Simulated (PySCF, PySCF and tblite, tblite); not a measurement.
# C₄H₁₃BN₂: a path driven as rotation about a bond, and NMR exchange, part 2 of 2

PySCF and tblite. Atoms count from 0. Earlier steps stand in the parts before.

### 8 Shieldings: PBE0/pcSseg-1

The job: settings as JSON, then the geometry in Å.

```
{"job": {"kind": "nmr", "xc": "PBE0", "basis": "pcSseg-1", "pop": false}, "charge": 0, "multiplicity": 1}
C      2.843997     0.132353     0.567595
C      1.796440    -0.625143    -0.248068
N      0.790541     0.264600    -0.779971
B     -0.565204     0.347100    -0.505586
N     -1.289518     1.419216    -1.222494
C     -1.264428    -0.675521     0.519892
C     -2.764157    -0.456387     0.727271
H      2.366918     0.653771     1.393692
H      3.583439    -0.557139     0.966721
H      3.352378     0.865680    -0.054895
H      1.303558    -1.365354     0.383316
H      2.293051    -1.154810    -1.071702
H      1.176026     0.942574    -1.422593
H     -1.729027     2.077054    -0.591563
H     -2.031268     1.059053    -1.809063
H     -0.771214    -0.612698     1.494137
H     -1.113040    -1.701373     0.171368
H     -2.956679     0.540281     1.121052
H     -3.301988    -0.559886    -0.213688
H     -3.172872    -1.181193     1.430372
```

The program printed:

```text
coarse grid: 15616 points
cycle   1  E = -294.1598532379  dE =  5.593e-01  |g| = 5.937e-01  |ddm| = 3.665e+00
cycle   2  E = -294.1351332045  dE =  2.472e-02  |g| = 6.949e-01  |ddm| = 1.206e+00
cycle   3  E = -294.2473168021  dE = -1.122e-01  |g| = 5.109e-02  |ddm| = 6.762e-01
cycle   4  E = -294.2477137970  dE = -3.970e-04  |g| = 2.630e-02  |ddm| = 5.694e-02
cycle   5  E = -294.2478625312  dE = -1.487e-04  |g| = 5.968e-03  |ddm| = 2.348e-02
cycle   6  E = -294.2478696848  dE = -7.154e-06  |g| = 1.909e-03  |ddm| = 5.539e-03
final grid: 147864 points
cycle   7  E = -294.2828119600  dE = -5.260e-05  |g| = 1.068e-02  |ddm| = 3.576e-02
cycle   8  E = -294.2828020591  dE =  9.901e-06  |g| = 1.272e-02  |ddm| = 1.914e-02
cycle   9  E = -294.2828388786  dE = -3.682e-05  |g| = 6.497e-04  |ddm| = 1.016e-02
cycle  10  E = -294.2828389556  dE = -7.699e-08  |g| = 2.777e-04  |ddm| = 7.346e-04
cycle  11  E = -294.2828389722  dE = -1.654e-08  |g| = 5.904e-05  |ddm| = 2.561e-04
cycle  12  E = -294.2828389728  dE = -6.322e-10  |g| = 2.392e-05  |ddm| = 5.461e-05
converged SCF energy = -294.2828389728

GIAO shielding tensors (ppm)
atom      isotropic    diamagn.    paramagn.     s11        s22        s33       span
  0 C      165.292     247.429     -82.137    147.451    162.100    186.324     38.873
  1 C      145.431     244.482     -99.051    124.023    144.693    167.578     43.555
  2 N      123.702     323.662    -199.960     25.671    161.835    183.601    157.929
  3 B       61.235     193.492    -132.257     31.955     52.935     98.815     66.860
  4 N      242.707     315.256     -72.550    193.287    250.808    284.025     90.738
  5 C      176.179     255.910     -79.731    168.770    178.693    181.075     12.305
  6 C      174.296     244.912     -70.617    168.276    171.883    182.728     14.452
  7 H       30.671      30.906      -0.235     26.848     29.867     35.299      8.452
  8 H       30.646      27.980       2.665     26.458     27.563     37.916     11.457
  9 H       30.591      29.203       1.388     26.896     28.745     36.132      9.236
 10 H       28.621      32.864      -4.243     23.544     30.100     32.220      8.675
 11 H       28.682      29.809      -1.127     23.372     27.930     34.743     11.371
 12 H       27.332      34.609      -7.277     21.413     28.825     31.757     10.343
 13 H       31.643      32.142      -0.499     26.214     27.158     41.558     15.344
 14 H       31.643      31.630       0.013     25.961     27.160     41.808     15.847
 15 H       30.991      35.178      -4.187     25.137     31.670     36.166     11.029
 16 H       30.946      34.345      -3.399     25.162     31.639     36.038     10.877
 17 H       30.945      30.411       0.534     26.822     29.126     36.887     10.065
 18 H       30.928      30.067       0.862     26.736     29.083     36.966     10.230
 19 H       30.536      28.230       2.305     25.429     28.484     37.694     12.266
```

Run time: 22 s. Hardware: 1 thread of Arm Neoverse V1, shared host; peak memory 0.86 GiB.

Key values: HOMO -6.52 eV, LUMO 1.22 eV; dipole 0.87 D.

### 9 Single-point energy, saddle of leg 1: PBE0/pcSseg-1

The job: settings as JSON, then the geometry in Å.

```
{"job": {"kind": "sp", "xc": "PBE0", "basis": "pcSseg-1", "pop": false}, "charge": 0, "multiplicity": 1}
C      2.829257     0.124510     0.591631
C      1.804814    -0.626187    -0.258632
N      0.806887     0.267223    -0.805780
B     -0.556911     0.348651    -0.527065
N     -1.370932     1.379037    -1.201443
C     -1.241971    -0.665964     0.501220
C     -2.733557    -0.420245     0.724469
H      2.329400     0.635579     1.410832
H      3.558579    -0.568655     1.002549
H      3.354726     0.865210    -0.008303
H      1.296575    -1.373177     0.350924
H      2.321756    -1.144875    -1.076647
H      1.219228     0.933264    -1.446801
H     -1.378971     1.290161    -2.208435
H     -1.080623     2.324155    -0.990390
H     -0.733509    -0.615703     1.468446
H     -1.109281    -1.692237     0.145597
H     -2.894522     0.578528     1.120369
H     -3.270822    -0.495042    -0.216543
H     -3.150122    -1.144236     1.424001
```

The program printed:

```text
coarse grid: 15616 points
cycle   1  E = -294.1519907777  dE =  5.669e-01  |g| = 6.068e-01  |ddm| = 3.677e+00
cycle   2  E = -294.1221595824  dE =  2.983e-02  |g| = 7.195e-01  |ddm| = 1.275e+00
cycle   3  E = -294.2435833685  dE = -1.214e-01  |g| = 4.481e-02  |ddm| = 7.221e-01
cycle   4  E = -294.2438801852  dE = -2.968e-04  |g| = 2.416e-02  |ddm| = 5.011e-02
cycle   5  E = -294.2440060516  dE = -1.259e-04  |g| = 5.261e-03  |ddm| = 2.350e-02
cycle   6  E = -294.2440114687  dE = -5.417e-06  |g| = 1.792e-03  |ddm| = 5.231e-03
final grid: 147864 points
cycle   7  E = -294.2787593231  dE = -5.205e-05  |g| = 1.110e-02  |ddm| = 3.629e-02
cycle   8  E = -294.2787461101  dE =  1.321e-05  |g| = 1.364e-02  |ddm| = 1.879e-02
cycle   9  E = -294.2787882808  dE = -4.217e-05  |g| = 1.003e-03  |ddm| = 1.007e-02
cycle  10  E = -294.2787884837  dE = -2.029e-07  |g| = 3.047e-04  |ddm| = 8.380e-04
cycle  11  E = -294.2787885029  dE = -1.922e-08  |g| = 6.455e-05  |ddm| = 2.701e-04
cycle  12  E = -294.2787885037  dE = -7.482e-10  |g| = 2.674e-05  |ddm| = 7.535e-05
converged SCF energy = -294.2787885037
```

Wall time 11 s (1 thread of Arm Neoverse V1, shared host); peak memory 0.64 GiB.

Key values: HOMO -6.58 eV, LUMO 1.07 eV; dipole 2.84 D.

### 10 Barriers, rates and exchange

The job: settings as JSON, then the geometry in Å.

```
{"job": {"smiles": "CCNB(N)CC", "charge": 0, "mult": 1, "motion": "rotation", "what": "aminoborane", "atoms": [3, 4], "drives": [{"terms": [["t", [2, 3, 4, 13], 0.25], ["t", [2, 3, 4, 14], 0.25], ["t", [5, 3, 4, 13], 0.25], ["t", [5, 3, 4, 14], 0.25]], "by": 180, "n": 12}], "flip": [3, 4], "study": "path", "level": {"kind": "nmr", "xc": "PBE0", "basis": "pcSseg-1"}, "fields": [270, 400, 600], "first": 2, "seed": 237, "kind": "path"}, "charge": 0, "multiplicity": 1}
C      2.812604     0.073846     0.485473
C      1.831372    -0.673320    -0.421913
N      0.859927     0.209891    -1.017117
B     -0.502991     0.361681    -0.699339
N     -1.234408     1.356954    -1.369062
C     -1.202664    -0.587130     0.386017
C     -2.688891    -0.323597     0.627762
H      2.269920     0.580707     1.279521
H      3.522015    -0.619934     0.929639
H      3.365137     0.818890    -0.083740
H      1.299809    -1.425829     0.161374
H      2.395581    -1.190743    -1.210207
H      1.279635     0.849656    -1.675681
H     -0.836613     1.966178    -2.061687
H     -2.213372     1.514536    -1.221028
H     -0.681478    -0.494008     1.342603
H     -1.088672    -1.631385     0.082015
H     -2.846465     0.693545     0.981461
H     -3.258013    -0.463328    -0.289348
H     -3.087584    -1.005930     1.377869
```

The program printed:

```text
stationary points (kcal/mol above the start)
  n  kind          group   xTB      DFT    lowest mode
  0  minimum      C1       0.00     0.00      36.3
  1  saddle       C1      13.94    15.68    -433.6
  2  saddle       C1      12.49    13.09    -358.4
  3  minimum      C1       0.00     0.00      35.1

GFN2-xTB energies: T/K, barrier G, reaction G (kcal/mol), k forward, k back (1/s)
 150.00    11.75    -0.00   4.78e-05   4.73e-05
 200.00    11.76    -0.01       1.24       1.22
 250.00    11.78    -0.01        571        563
 298.15    11.82    -0.01   3.07e+04   3.02e+04
 350.00    11.88    -0.01   6.65e+05   6.55e+05
 400.00    11.95    -0.01   6.13e+06   6.03e+06
 500.00    12.13    -0.02    1.4e+08   1.37e+08

PBE0/pcSseg-1 + D3(BJ) energies: T/K, barrier G, reaction G (kcal/mol), k forward, k back (1/s)
 150.00    12.36    -0.01   6.21e-06   6.09e-06
 200.00    12.36    -0.01       0.26      0.255
 250.00    12.38    -0.01        157        154
 298.15    12.42    -0.01   9.93e+03   9.73e+03
 350.00    12.48    -0.01   2.43e+05   2.38e+05
 400.00    12.55    -0.02   2.44e+06    2.4e+06
 500.00    12.73    -0.02   6.29e+07   6.17e+07
```

Barriers by level (kcal/mol; entropies in cal/(mol K)). Zero-point and thermal terms come from xTB in every row. ΔG‡ leaves symmetry out; the rate counts equivalent paths (a factor of 2) and all 2 saddles; effective ΔG‡, where given, is the barrier that would give that rate by Eyring's equation alone:

```
                 level    ΔE‡  with zero-point    ΔH‡   ΔS‡  ΔG‡ (298 K)  ΔE of reaction  k at 298 K (1/s)  effective ΔG‡
              GFN2-xTB  12.49            11.77  11.53  -1.0        11.82            0.00           3.1e+04          11.33
PBE0/pcSseg-1 + D3(BJ)  13.09            12.37  12.13  -1.0        12.42            0.00           9.9e+03          12.00
```

Sites that the driver pairs across this motion, and where their lines would merge (no couplings; faster rotations or exchange between molecules can average them sooner):

```
nucleus  sites: shielding (ppm)  proton frequency (MHz)  spread (Hz)  coalescence (K)  lines at 298 K
     ¹H  H13: 29.82; H14: 29.45                     270          101              254               1
     ¹H  H13: 29.82; H14: 29.45                     400          150              258               1
     ¹H  H13: 29.82; H14: 29.45                     600          224              262               1
```

### 11 Nudged elastic band

The job: settings as JSON, then the geometry in Å.

```
{"job": {"start": "linear", "steps": 30, "xc": "GFN2-xTB", "basis": "xTB", "kind": "neb"}, "charge": 0, "multiplicity": 1}
C      2.812604     0.073846     0.485473
C      1.831372    -0.673320    -0.421913
N      0.859927     0.209891    -1.017117
B     -0.502991     0.361681    -0.699339
N     -1.234408     1.356954    -1.369062
C     -1.202664    -0.587130     0.386017
C     -2.688891    -0.323597     0.627762
H      2.269920     0.580707     1.279521
H      3.522015    -0.619934     0.929639
H      3.365137     0.818890    -0.083740
H      1.299809    -1.425829     0.161374
H      2.395581    -1.190743    -1.210207
H      1.279635     0.849656    -1.675681
H     -0.836613     1.966178    -2.061687
H     -2.213372     1.514536    -1.221028
H     -0.681478    -0.494008     1.342603
H     -1.088672    -1.631385     0.082015
H     -2.846465     0.693545     0.981461
H     -3.258013    -0.463328    -0.289348
H     -3.087584    -1.005930     1.377869
```

The program printed:

```text
image   E - E0 / eV
  0       0.0000
  1       0.0414
  2       0.1150
  3       0.6921
  4       0.1945
  5       0.0499
  6       0.0001
```

This input is unsound on purpose: straight-line start of the band.

The run did not converge, so its numbers are no properties of the molecule.

### 12 Outcome

What follows sums up all 2 parts.

| quantity | value |
| --- | --- |
| barrier (PBE0/pcSseg-1 + D3(BJ)) | ΔE‡ 13.1, ΔG‡(298 K) 12.4 kcal/mol |
| barrier (GFN2-xTB) | ΔE‡ 12.5 kcal/mol |
| rate at 298 K | 9.9e+03 s⁻¹ |
| end of the path | the start, renumbered or mirrored |
| coalescence of ¹H H13 | 262 K at 600 MHz |
| stages that failed or stayed incomplete | 1 |

In words: DFT puts the top 13.1 kcal/mol above the start (xTB: 12.5); the rate from the DFT barrier is 9.9e+03 s⁻¹ at 298 K. An error of 1.4 kcal/mol changes that rate tenfold. The ¹H lines of H13 and its partners, 224 Hz apart at 600 MHz, merge at 262 K, so by this path alone the exchange at 298 K is fast for them; other paths were not followed.
